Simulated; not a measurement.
# NaGe3Pt3WO3: two electronic states of one cell

Aim: solve NaGe3Pt3WO3 (a stack of two films) from each of its saved states, at one geometry and mesh, and see which is lowest and how they differ.

All numbers below are computed with an electronic-structure code (DFT, r2SCAN, with U = 4.38 eV and J = 0.7 eV on W d, plane waves, PAW).

## 1. The system as given

Cell: a = 5.299 Å, b = 4.037 Å, c = 7.579 Å, α = 90.36°, β = 89.82°, γ = 90.32°. Nearest neighbours (Å) of the first eight atoms: Ge1: 2 Pt at 2.22 to 2.42, 1 Ge at 2.45; Ge2: 1 Na at 2.16, 1 Pt at 2.30, 1 Ge at 2.45; Ge3: 5 Pt at 2.37 to 2.69, 3 Ge at 2.63 to 2.68; Pt4: 1 O at 1.99; Pt5: 3 Ge at 2.22 to 2.37; Pt6: 1 O at 1.58; Na7: 1 Ge at 2.16; W8: 4 O at 1.73 to 2.07.

Its coordinates follow in the input file.

The states: A, no atom with a moment over 0.3 μB (no spin polarisation); B, W8 up (collinear spin). Each run reads its own saved solution as saved_state.

## 2. Run from state A

File input.yaml:

```yaml
crystal:
  lattice:
    - [5.298993, 0.014896, 0.008398]
    - [-0.011398, -4.036999, -0.01252]
    - [0.012189, 0.02375, 7.579429]
  atoms:
    - { symbol: Ge, position: [0.358722, 0.656871, 0.384588] }
    - { symbol: Ge, position: [0.130079, 0.637641, 0.103906] }
    - { symbol: Ge, position: [0.863894, 0.622876, 0.398947] }
    - { symbol: Pt, position: [0.621091, 0.646455, 0.097118] }
    - { symbol: Pt, position: [0.11481, 0.073765, 0.301174] }
    - { symbol: Pt, position: [0.616724, 0.128275, 0.468413] }
    - { symbol: Na, position: [0.209014, 0.534945, 0.829833] }
    - { symbol: W, position: [0.7566, 0.061628, 0.841123] }
    - { symbol: O, position: [0.98668, 0.053099, 0.678454] }
    - { symbol: O, position: [0.721743, 0.550489, 0.848492] }
    - { symbol: O, position: [0.484121, 0.12398, 0.655921] }
kpoints:
  mp_grid: { grid: [4, 5, 3], shift: [0.5, 0.0, 0.5] }
magnetization:
  spin_polarized: false
scf:
  occupations: { method: cold, width: 0.0331 }
  lower_state_search: "off"
  max_iter: 200
hamiltonian:
  pseudopotentials: { kind: paw }
  xc: r2scan
  hubbard:
    projectors: all-electron-ortho-atomic
    sites: [{ species: W, l: d, u: 4.38, j: 0.7 }]
basis:
  ecutwfc: 500
  fft_grid_basis: typed
output:
  forces: true
  stress: true
  eigenvalues: true
  populations: true
  elf: true
  write_potential: true
  volumetric_format: npy
  dos:
    e_range: [-12, 8]
    de: 0.05
    projected: { site_lists: { Ge: [Ge], Na: [Na], O: [O], Pt: [Pt], W: [W] } }
checkpoint:
  read: saved_state
```

On the command line:

```
dft run input.yaml --threads 2 --pin off --max-ram 5120MiB --backend cpu --events-out ev --progress --plain --runs-dir out
```

## 4. State B: the run

input.yaml, as its differences from that of step 2:

```diff
@@ -20,3 +20,3 @@
 magnetization:
-  spin_polarized: false
+  spin_polarized: true
 scf:
```

(Steps that only read results are left out.)

Before running it: what results should come out? Wanted: for each run, free energy; largest site moment; size of the net moment; gap; pressure; largest force.

The runs gave:

| state | free energy (meV/atom) | largest site moment (μB) | size of the net moment (μB/cell) | gap (eV) | pressure (GPa) | largest force (eV/Å) | SCF cycles |
| --- | --- | --- | --- | --- | --- | --- | --- |
| A | 51.1 | – | – | metal | 30.9 | 21.01 | 9 |
| B | 0.0 | 0.54 | 1.97 | metal | 33.5 | 20.17 | 12 |

State B wins by 51.1 meV per atom over A. The atoms are far from rest (forces to 21.0 eV/Å), so order and character hold for this geometry alone. At the same volume their pressures differ by 2.6 GPa, the state with the larger moments having the higher pressure, so it wants the larger volume. Not all runs allow spin: where it is off, the gap in energy is mostly the cost of forbidding moments, not two ends of one search.

Keep in mind: an odd count of electrons without spin polarisation forces a partly filled band; the k mesh is coarse for a cell without a gap; atoms or cell far from equilibrium.

Run times: of two timed runs behind this (inputs of 11 atoms), the shorter took 72 s of wall time and the longer 3.2 min, on 2 threads of Arm Neoverse V2. The hosts were shared, so the times are rough. The program was a development build.
